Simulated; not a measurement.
# MgMo: one candidate structure, part 2 of 3

Aim: relax MgMo from this start, caesium chloride type (Pm-3m, No. 221), and see where it ends.

DFT PBE, scalar-relativistic, plane waves, PAW. The steps go on from the part before.

### 6 Stability test: the unmoved cell on a coarse mesh

input.yaml reads:

```yaml
crystal:
  lattice:
    - [0.0, 0.0, 3.242567035]
    - [6.48513407, 0.0, 0.0]
    - [0.0, 6.48513407, 0.0]
  atoms:
    - { symbol: Mg, position: [1.0, 0.5, 0.0] }
    - { symbol: Mg, position: [0.0, 0.5, 0.5] }
    - { symbol: Mg, position: [0.0, 1.0, 0.0] }
    - { symbol: Mg, position: [0.0, 1.0, 0.5] }
    - { symbol: Mo, position: [0.5, 0.25, 0.25] }
    - { symbol: Mo, position: [0.5, 0.25, 0.75] }
    - { symbol: Mo, position: [0.5, 0.75, 0.25] }
    - { symbol: Mo, position: [0.5, 0.75, 0.75] }
basis:
  ecutwfc: 420
kpoints:
  mp_grid: { grid: [8, 4, 4] }
hamiltonian:
  xc: pbe
scf:
  occupations: { method: gaussian, width: 0.1 }
output:
  forces: true
  stress: true
  eigenvalues: true
```

On the command line:

```bash
> dft run input.yaml --threads 1 --pin off --max-ram 2560MiB --backend cpu --events-out ev --progress --plain --runs-dir out
```

Output (excerpt; [...] marks lines left out):

```text
[...]
SCF converged after 6 iterations
Free energy (F): -27512.470919 eV
[...]
E sigma→0 (E₀):  -27512.439937 eV
Entropy (-TS):   -0.061964 eV (-7.745 meV/atom)
Fermi energy:    13.046754 eV
[...]
--- Forces (eV/Å), atoms counted from 1 ---
  atom   1  Mg     0.00000000     0.00000000    -0.00000000
  atom   2  Mg     0.00000000    -0.00000000    -0.00000000
  atom   3  Mg     0.00000000     0.00000000    -0.00000000
[...]
  atom   5  Mo     0.00000000     0.00000000    -0.00000000
  atom   6  Mo     0.00000000    -0.00000000     0.00000000
  atom   7  Mo     0.00000000     0.00000000    -0.00000000
  atom   8  Mo     0.00000000    -0.00000000     0.00000000
[...]
--- Stress (GPa, compression-positive) ---
       -0.020025      -0.000000       0.000000
        0.000000      -0.020025       0.000000
       -0.000000       0.000000      -0.019988
  P = ⅓ Tr σ = -0.0200 GPa (-0.200 kbar)
--- Band table (eV; the first three rows and the last of 30) ---
[...]
```

Wall time 4.8 s (1 thread of Intel Xeon 6975P-C (Granite Rapids), shared host); peak memory 0.49 GiB.

The cell is 4 times the relaxed one, so that distortions of longer period can show.

### 7 Rattled and relaxed without symmetry

Atoms are moved at random (σ = 0.15 Å a coordinate) and the cell is strained at random by about 1.5 %.

input.yaml reads:

```yaml
crystal:
  lattice:
    - [-0.070783945, -0.0027989093, 3.264805526]
    - [6.5916330037, -0.023240127, -0.14156789]
    - [-0.023240127, 6.4077866632, -0.0055978186]
  atoms:
    - { symbol: Mg, position: [0.971093876, 0.4584416213, 0.0065804659] }
    - { symbol: Mg, position: [-0.0134460686, 0.5361291266, 0.4708157345] }
    - { symbol: Mg, position: [-0.0038027008, 1.0010453062, -0.011442372] }
    - { symbol: Mg, position: [0.0022363806, 1.0085422479, 0.5190834154] }
    - { symbol: Mo, position: [0.4035955438, 0.2804922678, 0.2615797177] }
    - { symbol: Mo, position: [0.5957354283, 0.2975714056, 0.7744258958] }
    - { symbol: Mo, position: [0.5511292881, 0.699080489, 0.2072381931] }
    - { symbol: Mo, position: [0.4934582527, 0.7186975355, 0.7717189496] }
basis:
  ecutwfc: 420
kpoints:
  mp_grid: { grid: [8, 4, 4] }
hamiltonian:
  xc: pbe
scf:
  occupations: { method: gaussian, width: 0.1 }
output:
  forces: true
  stress: true
  eigenvalues: true
relax:
  adjacent_minimum: "off"
  f_tol: 0.015
  max_steps: 120
  cell: { stress_tol: 0.15 }
```

On the command line:

```bash
> dft run input.yaml --threads 1 --pin off --max-ram 2560MiB --backend cpu --events-out ev --progress --plain --runs-dir out
```

Output:

```text
Warning: RAYON_NUM_THREADS=1 ignored (pool sized by the plan → 1); use --threads N
Engine: dft, x86_64-unknown-linux-gnu
Pseudopotentials: kind: paw
Pseudopotential: Mg, paw, valence charge 10, recommended cutoff 420 eV (normal), Mg.paw
Pseudopotential: Mo, paw, valence charge 14, recommended cutoff 420 eV (normal), Mo.paw
Functional definition: PBE
  parameter kappa = 0.804
  parameter beta = 0.06672455060314922
  exchange = pbe_x(kappa = kappa, mu = beta*pi^2/3)
  correlation = pbe_c(beta = beta)
Crystal: 8 atoms, lattice volume = 137.832 Å³
Basis set: ecut = 420 eV, 2693 PW (Γ), exchange–correlation on 48×90×90 points (8 copies of the dense FFT grid, shifted against one another)
Bands: 58, of which v1, the nominal top of the filled ones, is band 48 counted from 1 (47 counted from 0)
Symmetry: 1 space group operations
Space group: P1 (ITA 1), of the structure as read, at distance tolerance 5.2e-5 Å
k-points: 68 of 128 (time reversal used)
Non-local potential: Mg, projectors of the file, l = 0: 3, l = 1: 2, l = 2: 1
Non-local potential: Mo, projectors of the file, l = 0: 3, l = 1: 2, l = 2: 2, l = 3: 1
PAW form: soft (Blöchl's): semilocal exchange-correlation on the pseudo side does not see the compensation charge
PAW one-centre angular grid: Mg, 110 points (default); XC on 64 Gauss nodes
PAW one-centre angular grid: Mo, 590 points (default); XC on 64 Gauss nodes
Initial density: superposition of atomic densities (neutral atoms: chi_scale 0, normalization atom), corrected by the library's trained network
Initial wavefunctions: pseudopotential atomic-orbital guess
Functional: x = pbe(κ = 0.804, μ = 0.2195149727645171), c = pbe(β = 0.06672455060314922)
SCF iter   1: F=—  HF=-27511.004073 eV  |F-HF|=—  |Δ(HF+E_count)|=         —  Δρ=7.74e-3  dr2=1.38e-1  ethr=1.77e-3  ⟨swp⟩=5.9  Hψ=15431  notcnv=0
preconditioner: auto → Kerker (q_TF=auto, 2.569 Å⁻¹)  [metal: Δε(μ)=0.006 eV  Ē_g=3.530 eV  σ=0.100 eV  W_gap=0.03  n_scr=38 (ndim 8)  ℏωp=17.9 eV  f_vac=0.000  D(μ)=8.04/eV (n_scr^D=78)]
SCF iter   2: F=—  HF=-27510.992090 eV  |F-HF|=—  |Δ(HF+E_count)|=   1.20e-2  Δρ=4.22e-3  dr2=4.78e-2  ethr=1.44e-4  ⟨swp⟩=1.0  Hψ=4580  notcnv=0
SCF iter   3: F=—  HF=-27510.986155 eV  |F-HF|=—  |Δ(HF+E_count)|=   5.94e-3  Δρ=6.37e-4  dr2=1.50e-3  ethr=4.98e-5  ⟨swp⟩=2.0  Hψ=4769  notcnv=0
SCF iter   4: F=—  HF=-27510.985858 eV  |F-HF|=—  |Δ(HF+E_count)|=   2.97e-4  Δρ=1.88e-4  dr2=9.81e-5  ethr=1.56e-6  ⟨swp⟩=2.0  Hψ=4869  notcnv=0
SCF iter   5: F=—  HF=-27510.985790 eV  |F-HF|=—  |Δ(HF+E_count)|=   6.76e-5  Δρ=5.39e-5  dr2=6.45e-6  ethr=1.02e-7  ⟨swp⟩=2.0  Hψ=6922  notcnv=0
SCF iter   6: F=—  HF=-27510.985788 eV  |F-HF|=—  |Δ(HF+E_count)|=   1.95e-6  Δρ=1.75e-5  dr2=5.95e-7  ethr=6.72e-9  ⟨swp⟩=2.0  Hψ=6906  notcnv=0
SCF iter   7: F=-27510.985788 eV  HF=-27510.985788 eV  |F-HF|=2.17e-8  |Δ(HF+E_count)|=   1.31e-7  Δρ=4.40e-6  dr2=3.72e-8  ethr=1.04e-10  ⟨swp⟩=8.5  Hψ=14543  notcnv=0
SCF 1 converged in 7 iterations: F = -27510.985788 eV  dr2 = 3.72e-8
relax step   1: F+E_penalty+E_count = -27510.98578824 eV  Δ(F+E_penalty+E_count) = +0.000e0 eV  max|allowed force component| = 4.078e0 eV/Å  Δτ_max = 0.0000 Å  P = +5.313 GPa  Ω = 137.832 Å³  (7 SCF iters, dr2 threshold 1.00e-7 eV, accepted)
Crystal: 8 atoms, lattice volume = 138.389 Å³
Basis set: ecut = 420 eV, 2717 PW (Γ), exchange–correlation on 48×90×90 points (8 copies of the dense FFT grid, shifted against one another)
Initial density: handed on by an earlier stage of this run
Initial wavefunctions: those handed on with the density
iter 1 solved again at ethr=1.41e-3 eV; its pass at ethr=3.10e-3 eV (dr2=1.35e0 eV) is discarded
SCF iter   1: F=—  HF=-27512.894796 eV  |F-HF|=—  |Δ(HF+E_count)|=         —  Δρ=2.18e-2  dr2=1.36e0  ethr=1.41e-3  ⟨swp⟩=1.0  Hψ=16057  notcnv=0
preconditioner: auto → Kerker (q_TF=auto, 2.567 Å⁻¹)  [metal: Δε(μ)=0.014 eV  Ē_g=3.645 eV  σ=0.100 eV  W_gap=0.08  n_scr=38 (ndim 8)  ℏωp=17.9 eV  f_vac=0.000  D(μ)=7.66/eV (n_scr^D=78)]
SCF iter   2: F=—  HF=-27512.795321 eV  |F-HF|=—  |Δ(HF+E_count)|=   9.95e-2  Δρ=1.22e-2  dr2=4.13e-1  ethr=1.41e-3  ⟨swp⟩=1.0  Hψ=3944  notcnv=0
SCF iter   3: F=—  HF=-27512.744237 eV  |F-HF|=—  |Δ(HF+E_count)|=   5.11e-2  Δρ=1.67e-3  dr2=6.19e-3  ethr=4.30e-4  ⟨swp⟩=2.1  Hψ=4644  notcnv=0  defer=1
SCF iter   4: F=—  HF=-27512.743325 eV  |F-HF|=—  |Δ(HF+E_count)|=   9.12e-4  Δρ=3.87e-4  dr2=3.12e-4  ethr=6.45e-6  ⟨swp⟩=2.0  Hψ=5844  notcnv=0  defer=2
SCF iter   5: F=—  HF=-27512.743333 eV  |F-HF|=—  |Δ(HF+E_count)|=   7.62e-6  Δρ=9.44e-5  dr2=1.94e-5  ethr=3.25e-7  ⟨swp⟩=2.0  Hψ=5127  notcnv=0  defer=2
SCF iter   6: F=—  HF=-27512.743329 eV  |F-HF|=—  |Δ(HF+E_count)|=   3.39e-6  Δρ=2.63e-5  dr2=1.22e-6  ethr=2.02e-8  ⟨swp⟩=2.1  Hψ=5382  notcnv=0  defer=2
SCF iter   7: F=-27512.743329 eV  HF=-27512.743329 eV  |F-HF|=6.55e-8  |Δ(HF+E_count)|=   2.23e-7  Δρ=7.00e-6  dr2=9.88e-8  ethr=8.33e-10  ⟨swp⟩=6.4  Hψ=14806  notcnv=0
SCF 2 converged in 7 iterations: F = -27512.743329 eV  dr2 = 9.88e-8
relax step   2: F+E_penalty+E_count = -27512.74332897 eV  Δ(F+E_penalty+E_count) = -1.758e0 eV  max|allowed force component| = 2.294e0 eV/Å  Δτ_max = 0.1945 Å  P = +3.834 GPa  Ω = 138.389 Å³  energy of the carried Pulay correction = -7.295e-5 eV  (7 SCF iters, dr2 threshold 8.00e-7 eV, accepted)
Crystal: 8 atoms, lattice volume = 139.170 Å³
iter 1 solved again at ethr=3.02e-4 eV; its pass at ethr=3.10e-3 eV (dr2=2.90e-1 eV) is discarded
SCF iter   1: F=—  HF=-27513.882002 eV  |F-HF|=—  |Δ(HF+E_count)|=         —  Δρ=1.67e-2  dr2=2.95e-1  ethr=3.02e-4  ⟨swp⟩=1.0  Hψ=16350  notcnv=0
preconditioner: auto → Kerker (q_TF=auto, 2.565 Å⁻¹)  [metal: Δε(μ)=0.016 eV  Ē_g=3.777 eV  σ=0.100 eV  W_gap=0.09  n_scr=38 (ndim 8)  ℏωp=17.8 eV  f_vac=0.000  D(μ)=6.02/eV (n_scr^D=50)]
SCF iter   2: F=—  HF=-27513.842090 eV  |F-HF|=—  |Δ(HF+E_count)|=   3.99e-2  Δρ=9.95e-3  dr2=1.14e-1  ethr=3.02e-4  ⟨swp⟩=1.0  Hψ=3945  notcnv=0
SCF iter   3: F=—  HF=-27513.822819 eV  |F-HF|=—  |Δ(HF+E_count)|=   1.93e-2  Δρ=1.23e-3  dr2=3.55e-3  ethr=1.19e-4  ⟨swp⟩=2.0  Hψ=6196  notcnv=0
SCF iter   4: F=—  HF=-27513.822243 eV  |F-HF|=—  |Δ(HF+E_count)|=   5.76e-4  Δρ=2.89e-4  dr2=2.21e-4  ethr=3.69e-6  ⟨swp⟩=2.0  Hψ=5851  notcnv=0
SCF iter   5: F=—  HF=-27513.822129 eV  |F-HF|=—  |Δ(HF+E_count)|=   1.15e-4  Δρ=8.78e-5  dr2=1.84e-5  ethr=2.30e-7  ⟨swp⟩=2.0  Hψ=5618  notcnv=0
SCF iter   6: F=—  HF=-27513.822124 eV  |F-HF|=—  |Δ(HF+E_count)|=   4.21e-6  Δρ=2.62e-5  dr2=1.41e-6  ethr=1.91e-8  ⟨swp⟩=2.0  Hψ=6040  notcnv=0
SCF iter   7: F=-27513.822124 eV  HF=-27513.822124 eV  |F-HF|=6.69e-8  |Δ(HF+E_count)|=   3.83e-7  Δρ=6.60e-6  dr2=8.34e-8  ethr=8.33e-10  ⟨swp⟩=5.7  Hψ=14563  notcnv=0
SCF 3 converged in 7 iterations: F = -27513.822124 eV  dr2 = 8.34e-8
relax step   3: F+E_penalty+E_count = -27513.82212390 eV  Δ(F+E_penalty+E_count) = -1.079e0 eV  max|allowed force component| = 1.859e0 eV/Å  Δτ_max = 0.2000 Å  P = +3.764 GPa  Ω = 139.170 Å³  energy of the carried Pulay correction = -1.747e-4 eV  (7 SCF iters, dr2 threshold 8.00e-7 eV, accepted)
[... from here on, the SCF cycles and remarks between the steps are left out ...]
relax step   4: F+E_penalty+E_count = -27514.44512125 eV  Δ(F+E_penalty+E_count) = -6.230e-1 eV  max|allowed force component| = 6.189e-1 eV/Å  Δτ_max = 0.1939 Å  P = +4.034 GPa  Ω = 140.812 Å³  energy of the carried Pulay correction = -3.868e-4 eV  (7 SCF iters, dr2 threshold 8.00e-7 eV, accepted)
relax step   5: F+E_penalty+E_count = -27514.83111939 eV  Δ(F+E_penalty+E_count) = -3.860e-1 eV  max|allowed force component| = 6.056e-1 eV/Å  Δτ_max = 0.1240 Å  P = +0.247 GPa  Ω = 144.872 Å³  energy of the carried Pulay correction = -9.010e-4 eV  (7 SCF iters, dr2 threshold 8.00e-7 eV, accepted)
relax step   6: F+E_penalty+E_count = -27515.03550775 eV  Δ(F+E_penalty+E_count) = -2.044e-1 eV  max|allowed force component| = 1.191e0 eV/Å  Δτ_max = 0.1299 Å  P = +1.882 GPa  Ω = 145.850 Å³  energy of the carried Pulay correction = -1.023e-3 eV  (7 SCF iters, dr2 threshold 8.00e-7 eV, accepted)
relax step   7: F+E_penalty+E_count = -27515.28767334 eV  Δ(F+E_penalty+E_count) = -2.522e-1 eV  max|allowed force component| = 1.054e0 eV/Å  Δτ_max = 0.1374 Å  P = +0.296 GPa  Ω = 144.927 Å³  energy of the carried Pulay correction = -9.077e-4 eV  (7 SCF iters, dr2 threshold 8.00e-7 eV, accepted)
relax step   8: F+E_penalty+E_count = -27515.41749869 eV  Δ(F+E_penalty+E_count) = -1.298e-1 eV  max|allowed force component| = 1.530e-1 eV/Å  Δτ_max = 0.1171 Å  P = +0.527 GPa  Ω = 143.162 Å³  energy of the carried Pulay correction = -6.862e-4 eV  (7 SCF iters, dr2 threshold 8.00e-7 eV, accepted)
relax step   9: F+E_penalty+E_count = -27515.42444223 eV  Δ(F+E_penalty+E_count) = -6.944e-3 eV  max|allowed force component| = 2.480e-1 eV/Å  Δτ_max = 0.0478 Å  P = -0.753 GPa  Ω = 144.596 Å³  energy of the carried Pulay correction = -8.664e-4 eV  (6 SCF iters, dr2 threshold 8.00e-7 eV, accepted)
relax step  10: F+E_penalty+E_count = -27515.43112827 eV  Δ(F+E_penalty+E_count) = -6.686e-3 eV  max|allowed force component| = 4.734e-2 eV/Å  Δτ_max = 0.0202 Å  P = +0.052 GPa  Ω = 143.912 Å³  energy of the carried Pulay correction = -7.807e-4 eV  (6 SCF iters, dr2 threshold 8.00e-7 eV, accepted)
relax step  11: F+E_penalty+E_count = -27515.43189016 eV  Δ(F+E_penalty+E_count) = -7.619e-4 eV  max|allowed force component| = 1.382e-2 eV/Å  Δτ_max = 0.0060 Å  P = +0.039 GPa  Ω = 143.873 Å³  energy of the carried Pulay correction = -7.758e-4 eV  (6 SCF iters, dr2 threshold 1.40e-7 eV, accepted)
relax step  12: F+E_penalty+E_count = -27515.43248227 eV  Δ(F+E_penalty+E_count) = -5.921e-4 eV  max|allowed force component| = 1.592e-2 eV/Å  Δτ_max = 0.0053 Å  P = +0.043 GPa  Ω = 143.873 Å³  energy of the carried Pulay correction = -7.758e-4 eV  (6 SCF iters, dr2 threshold 7.41e-8 eV, accepted)
relax step  13: F+E_penalty+E_count = -27515.43292977 eV  Δ(F+E_penalty+E_count) = -4.475e-4 eV  max|allowed force component| = 1.814e-2 eV/Å  Δτ_max = 0.0033 Å  P = +0.009 GPa  Ω = 143.922 Å³  energy of the carried Pulay correction = -7.819e-4 eV  (6 SCF iters, dr2 threshold 6.47e-8 eV, accepted)
Crystal: 8 atoms, lattice volume = 144.350 Å³
iter 1 solved again at ethr=4.51e-4 eV; its pass at ethr=3.10e-3 eV (dr2=4.33e-1 eV) is discarded
SCF iter   1: F=—  HF=-27515.513721 eV  |F-HF|=—  |Δ(HF+E_count)|=         —  Δρ=1.34e-2  dr2=4.36e-1  ethr=4.51e-4  ⟨swp⟩=1.0  Hψ=18556  notcnv=0
preconditioner: auto → Kerker (q_TF=auto, 2.549 Å⁻¹)  [metal: Δε(μ)=0.002 eV  Ē_g=3.964 eV  σ=0.100 eV  W_gap=0.01  n_scr=42 (ndim 8)  ℏωp=17.5 eV  f_vac=0.000  D(μ)=7.71/eV (n_scr^D=80)]
SCF iter   2: F=—  HF=-27515.456250 eV  |F-HF|=—  |Δ(HF+E_count)|=   5.75e-2  Δρ=7.75e-3  dr2=1.50e-1  ethr=4.51e-4  ⟨swp⟩=1.0  Hψ=3944  notcnv=0
SCF iter   3: F=—  HF=-27515.428112 eV  |F-HF|=—  |Δ(HF+E_count)|=   2.81e-2  Δρ=8.44e-4  dr2=1.27e-3  ethr=1.56e-4  ⟨swp⟩=2.0  Hψ=5937  notcnv=0  defer=1
SCF iter   4: F=—  HF=-27515.427626 eV  |F-HF|=—  |Δ(HF+E_count)|=   4.86e-4  Δρ=2.31e-4  dr2=1.33e-4  ethr=1.32e-6  ⟨swp⟩=2.0  Hψ=5784  notcnv=0  defer=1
SCF iter   5: F=—  HF=-27515.427602 eV  |F-HF|=—  |Δ(HF+E_count)|=   2.38e-5  Δρ=6.58e-5  dr2=9.02e-6  ethr=1.39e-7  ⟨swp⟩=2.1  Hψ=6338  notcnv=0  defer=1
SCF iter   6: F=—  HF=-27515.427503 eV  |F-HF|=—  |Δ(HF+E_count)|=   9.87e-5  Δρ=2.20e-5  dr2=9.69e-7  ethr=9.39e-9  ⟨swp⟩=2.0  Hψ=7144  notcnv=0  defer=1
SCF iter   7: F=—  HF=-27515.427503 eV  |F-HF|=—  |Δ(HF+E_count)|=   1.87e-7  Δρ=5.20e-6  dr2=3.92e-8  ethr=1.01e-9  ⟨swp⟩=2.0  Hψ=7196  notcnv=0  defer=1
SCF iter   8: F=-27515.427503 eV  HF=-27515.427503 eV  |F-HF|=9.17e-10  |Δ(HF+E_count)|=  3.64e-11  Δρ=1.26e-6  dr2=2.66e-9  ethr=2.14e-11  ⟨swp⟩=6.1  Hψ=14600  notcnv=0
SCF 14 converged in 8 iterations: F = -27515.427503 eV  dr2 = 2.66e-9
relax step  14: F+E_penalty+E_count = -27515.42750316 eV  Δ(F+E_penalty+E_count) = +5.427e-3 eV  max|allowed force component| = 2.774e-1 eV/Å  Δτ_max = 0.0881 Å  P = -0.442 GPa  Ω = 144.350 Å³  energy of the carried Pulay correction = -8.357e-4 eV  (8 SCF iters, dr2 threshold 2.06e-8 eV, rejected (line search))
Crystal: 8 atoms, lattice volume = 144.329 Å³
Basis set: ecut = 420 eV, 2805 PW (Γ), exchange–correlation on 48×90×90 points (8 copies of the dense FFT grid, shifted against one another)
iter 1 solved again at ethr=6.97e-5 eV; its pass at ethr=3.10e-3 eV (dr2=6.69e-2 eV) is discarded
SCF iter   1: F=—  HF=-27515.462593 eV  |F-HF|=—  |Δ(HF+E_count)|=         —  Δρ=5.18e-3  dr2=6.82e-2  ethr=6.97e-5  ⟨swp⟩=1.9  Hψ=16928  notcnv=0
preconditioner: auto → Kerker (q_TF=auto, 2.549 Å⁻¹)  [metal: Δε(μ)=0.026 eV  Ē_g=3.987 eV  σ=0.100 eV  W_gap=0.15  n_scr=42 (ndim 8)  ℏωp=17.5 eV  f_vac=0.000  D(μ)=6.59/eV (n_scr^D=64)]
SCF iter   2: F=—  HF=-27515.453590 eV  |F-HF|=—  |Δ(HF+E_count)|=   9.00e-3  Δρ=3.02e-3  dr2=2.45e-2  ethr=6.97e-5  ⟨swp⟩=1.0  Hψ=3944  notcnv=0
SCF iter   3: F=—  HF=-27515.448898 eV  |F-HF|=—  |Δ(HF+E_count)|=   4.69e-3  Δρ=3.92e-4  dr2=3.05e-4  ethr=2.55e-5  ⟨swp⟩=2.0  Hψ=5355  notcnv=0
SCF iter   4: F=—  HF=-27515.448839 eV  |F-HF|=—  |Δ(HF+E_count)|=   5.93e-5  Δρ=1.22e-4  dr2=4.52e-5  ethr=3.17e-7  ⟨swp⟩=2.0  Hψ=5451  notcnv=0
SCF iter   5: F=—  HF=-27515.448779 eV  |F-HF|=—  |Δ(HF+E_count)|=   5.98e-5  Δρ=2.82e-5  dr2=1.83e-6  ethr=4.71e-8  ⟨swp⟩=2.0  Hψ=5311  notcnv=0
SCF iter   6: F=—  HF=-27515.448780 eV  |F-HF|=—  |Δ(HF+E_count)|=   7.92e-7  Δρ=7.72e-6  dr2=9.90e-8  ethr=1.91e-9  ⟨swp⟩=2.0  Hψ=5818  notcnv=0
Step cancelled. What follows is not a result of the run: it is the report of the last solve that finished, which converged after 8 SCF iterations.
Free energy (F): -27515.427503 eV
Harris-Foulkes:  -27515.427503 eV  (|F-HF|=9.17e-10)
Internal energy: -27515.389896 eV  (E = F + TS)
E sigma→0 (E₀):  -27515.408700 eV
Entropy (-TS):   -0.037607 eV (-4.701 meV/atom)
Fermi energy:    12.364968 eV
--- Per-component energies (eV) ---
  E_band       = -1799.815775
  E_kinetic    = 2067.165658
  E_local      = -10144.898712  (includes V_loc(G=0)·N_el)
  E_nonlocal   = 962.242450
  E_hartree    = 3531.214553
  E_xc         = -846.483597
  E_vxc        = -1060.995057  (∫ρ·V_xc dr)
  E_paw        = -13974.718781  (= ΣΔE_a)
  E_vpaw       = -685.760428  (= ΣTr[D̂ρ^β])
  E_aug_tail   = 0.000216  (compensation charges beyond the density's cutoff)
  E_ewald      = -9109.911684
  E_smearing   = -0.037607  (= −TS)
  E_closure    = 0.000000  (closes the sum)
  Σ components = -27515.427503   (vs F -27515.427503, Δ=0.00e0)
--- Forces (eV/Å), atoms counted from 1 ---
  atom   1  Mg     0.09035105     0.04927235    -0.01111163
  atom   2  Mg    -0.01936373    -0.02136423     0.02634747
  atom   3  Mg    -0.09748653    -0.03272612    -0.03638595
  atom   4  Mg     0.03682160     0.05572302     0.02173061
  atom   5  Mo    -0.26996217     0.13696466     0.07416640
  atom   6  Mo     0.24137254    -0.14535920     0.06275940
  atom   7  Mo     0.23580230    -0.27743339    -0.06818415
  atom   8  Mo    -0.21753567     0.23492358    -0.06932213
  max |Σ_I F_I| component: 6.64e-7 eV/Å
--- Stress (GPa, compression-positive) ---
       -1.203623      -0.525555      -0.030933
       -0.525555      -1.509872       0.063570
       -0.030933       0.063570       1.327073
  P = ⅓ Tr σ = -0.4621 GPa (-4.621 kbar)
--- Band table (eV; the first three rows and the last of 68) ---
  k-point 0: bands = ["-62.5275", "-62.5206", "-62.5042", "-62.4980", "-48.3553", "-48.3525", "-48.0186", "-48.0069", "-29.2819", "-29.2798", "-29.2756", "-29.2744", "-29.2711", "-29.2622", "-29.2578", "-29.2538", "-29.2514", "-29.2466", "-29.2414", "-29.2389", "-23.3070", "-23.2780", "-22.5235", "-22.4893", "-22.2594", "-22.2287", "-22.0328", "-22.0307", "-21.8006", "-21.7901", "-21.4533", "-21.4260", "5.4722", "7.6864", "8.3446", "8.4273", "8.6419", "8.8524", "9.3400", "9.8753", "9.9166", "10.4698", "10.8884", "10.9814", "11.1159", "12.1370", "12.1802", "12.3019", "12.9209", "13.1488", "13.5264", "13.5570", "13.7701", "13.9664", "14.3480", "14.3946", "14.6370", "15.4125"]
  k-point 1: bands = ["-62.5275", "-62.5206", "-62.5042", "-62.4980", "-48.3551", "-48.3525", "-48.0187", "-48.0070", "-29.2819", "-29.2797", "-29.2753", "-29.2743", "-29.2709", "-29.2630", "-29.2578", "-29.2532", "-29.2514", "-29.2465", "-29.2415", "-29.2395", "-23.3051", "-23.2761", "-22.5186", "-22.4945", "-22.2551", "-22.2327", "-22.0326", "-22.0308", "-21.8006", "-21.7902", "-21.4559", "-21.4285", "5.7231", "7.3674", "8.1872", "8.3975", "8.5289", "9.2768", "9.6958", "9.9531", "10.0591", "10.4052", "10.6735", "10.7376", "11.3082", "11.9679", "12.0934", "12.1699", "12.2100", "13.1894", "13.3124", "13.4424", "13.7820", "14.0498", "14.3056", "14.7265", "14.9977", "15.2973"]
  k-point 2: bands = ["-62.5275", "-62.5206", "-62.5042", "-62.4980", "-48.3550", "-48.3526", "-48.0187", "-48.0070", "-29.2818", "-29.2795", "-29.2750", "-29.2741", "-29.2705", "-29.2640", "-29.2578", "-29.2526", "-29.2514", "-29.2463", "-29.2418", "-29.2400", "-23.3031", "-23.2741", "-22.5076", "-22.5057", "-22.2477", "-22.2398", "-22.0323", "-22.0309", "-21.8006", "-21.7903", "-21.4585", "-21.4311", "6.4157", "6.4223", "8.4993", "8.5124", "8.7836", "8.7930", "10.1221", "10.1345", "10.3692", "10.3722", "10.5769", "10.5960", "11.0279", "11.0392", "12.2043", "12.2391", "12.5867", "12.6168", "13.2928", "13.3061", "14.1255", "14.1598", "14.1888", "14.1977", "15.2395", "15.2666"]
  k-point 67: bands = ["-62.5243", "-62.5174", "-62.5010", "-62.4948", "-48.3081", "-48.3056", "-47.9743", "-47.9627", "-29.3246", "-29.3175", "-29.3009", "-29.2946", "-29.2752", "-29.2700", "-29.2659", "-29.2597", "-29.2479", "-29.2420", "-29.2376", "-29.2356", "-23.2439", "-23.2149", "-22.5236", "-22.5213", "-22.4601", "-22.4433", "-22.2519", "-22.2414", "-22.2056", "-22.1871", "-21.4165", "-21.3891", "8.7857", "8.8772", "9.0499", "9.1496", "10.0879", "10.1124", "10.2664", "10.3342", "10.4762", "10.5995", "10.7207", "10.8877", "10.9584", "11.1182", "11.1213", "11.3308", "12.9656", "12.9727", "13.1861", "13.5169", "13.8438", "14.1977", "16.2329", "16.5795", "16.6062", "16.7147"]
End of that report.
Error: SIGTERM received: cancelled by the caller after 6 completed SCF iterations
```

It took 5.6 min on 1 thread of Intel Xeon 6975P-C (Granite Rapids), shared host.

The run hit its time limit, so its numbers aren't used.

(Part 2 of 3 ends here.)
